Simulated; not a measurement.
# SF2 (sulfur difluoride) at FCI/STO-3G

Aim: the electronic atomisation energy of SF2 (sulfur difluoride) at FCI/STO-3G, from 3 runs. 

The results are computed with an electronic-structure code.

33 further runs of the same task are left out: 8 that didn't finish, 25 set aside as unsound or not needed.

**1. The structure to begin with**

SF2: 3 atoms, total charge 0, spin state singlet. As SMILES, `FSF`. The coordinates come from a GFN2-xTB relaxation.

Bond lengths: F1–S2 1.632 Å, S2–F3 1.632 Å. Angles: F1–S2–F3 97.2°.

**2. A single-point energy at FCI/STO-3G**

molecule.yaml

```yaml
crystal:
  periodic: [false, false, false]
  atoms:
    - symbol: F
      position_ang: [0.454740, 1.131520, 0.375070]
    - symbol: S
      position_ang: [-0.626960, 0.131720, -0.328340]
    - symbol: F
      position_ang: [0.172220, -1.263230, -0.046730]
basis:
  gaussian: {orbitals: STO-3G}
accuracy: high
correlation: {method: fci, frozen_orbitals: {F: 1, S: 5}}
```

Command:

```console
dft run molecule.yaml --threads 1 --pin off --max-ram 2610MiB --events-out events.jsonl --progress --plain --runs-dir runs
```

What it wrote:

```text
Warning: RAYON_NUM_THREADS=1 ignored (pool sized by the plan → 1); use --threads N
Functional definition: HF
  name "HF"
  exchange = exact_x
  correlation = 0
334 factors; integrals over basis functions are off by at most 3.5e-8 eV
mean field evaluation 1: about -16030.3607 eV, gradient 1.8e1 eV
mean field evaluation 2: about -16030.4728 eV, gradient 1.8e1 eV
mean field evaluation 4: about -16032.2326 eV, gradient 1.1e0 eV
mean field evaluation 8: about -16032.2408 eV, gradient 2.3e-6 eV
mean field -16032.24078096 eV, -589.1739816573 hartree, gradient 4.6e-8 eV, S^2 0.000000; 0 other end points of the search recorded, 0 dependent functions left out
7 core orbitals not correlated: weight in the atoms' cores, before any rotation towards them, 1.000 or more for the frozen orbitals, at most 0.000 for the correlated occupied ones
reference -16032.24078096 eV, -589.1739816573 hartree; 10, 10 occupied and 2, 2 virtual orbitals, 334 factors
state -16034.55569194 eV, -589.2590530667 hartree
Total energy: -16034.55569194 eV, -589.2590530667 hartree
```

Wall time 0.34 s (1 thread of Arm Neoverse V1, shared host).

**3. The F atom**

in.yaml

```yaml
crystal:
  periodic: [false, false, false]
  atoms:
    - {symbol: F, position_ang: [0.000000, 0.000000, 0.000000]}
basis:
  gaussian:
    orbitals: STO-3G
correlation:
  method: fci
  frozen_orbitals: {F: 1}
accuracy: high
magnetization:
  spin_polarized: true
  initial_magnetization: 1
```

Run the same way, it converges to -97.98651 Eh (log not shown).

**4. The S atom**

in.yaml

```yaml
crystal:
  periodic: [false, false, false]
  atoms:
    - {symbol: S, position_ang: [0.000000, 0.000000, 0.000000]}
basis:
  gaussian:
    orbitals: STO-3G
correlation:
  method: fci
  frozen_orbitals: {S: 5}
accuracy: high
magnetization:
  spin_polarized: true
  initial_magnetization: 2
```

Command:

```console
dft run in.yaml --threads 1 --pin off --max-ram 2610MiB --events-out events.jsonl --progress --plain --runs-dir runs
```

What it wrote:

```text
Warning: RAYON_NUM_THREADS=1 ignored (pool sized by the plan → 1); use --threads N
Functional definition: HF
  name "HF"
  exchange = exact_x
  correlation = 0
42 factors; integrals over basis functions are off by at most 2.4e-9 eV
mean field evaluation 1: about -10697.6155 eV, gradient 9.4e-1 eV
mean field evaluation 2: about -10697.6169 eV, gradient 9.4e-1 eV
mean field evaluation 4: about -10697.6182 eV, gradient 5.4e-6 eV
mean field evaluation 8: about -10697.6182 eV, gradient 1.6e-3 eV
mean field -10697.61824501 eV, -393.1302193981 hartree, gradient 1.5e-9 eV, S^2 2.000000; 3 other end points of the search recorded, 0 dependent functions left out
mean field evaluation 16: about -10697.6182 eV, gradient 1.5e-9 eV
5 core orbitals not correlated: weight in the atoms' cores, before any rotation towards them, 1.000 or more for the frozen orbitals, at most 0.000 for the correlated occupied ones
reference -10697.61824501 eV, -393.1302193981 hartree; 4, 2 occupied and 0, 2 virtual orbitals, 42 factors
state -10697.61824501 eV, -393.1302193981 hartree
Total energy: -10697.61824501 eV, -393.1302193981 hartree
```

It took 0.04 s on 1 thread of Arm Neoverse V1, shared host.

**5. Summary of results**

At FCI/STO-3G, 7 core orbitals frozen:

| quantity | value |
| --- | --- |
| molecule: total energy | -589.25905 Eh |
| molecule: correlation energy (7 core orbitals frozen) | -85.1 mEh |
| F atom: total energy | -97.98651 Eh |
| F atom: correlation energy (1 core orbital frozen) | 0.0 mEh |
| S atom: total energy | -393.13022 Eh |
| S atom: correlation energy (5 core orbitals frozen) | 0.0 mEh |
| electronic atomisation energy | 4.240 eV |

**Reading.** Taking the molecule apart into free atoms costs 4.24 eV (98 kcal/mol), before zero-point energy and without spin-orbit coupling. In a minimal basis such a difference can be off by several eV, whatever the method.
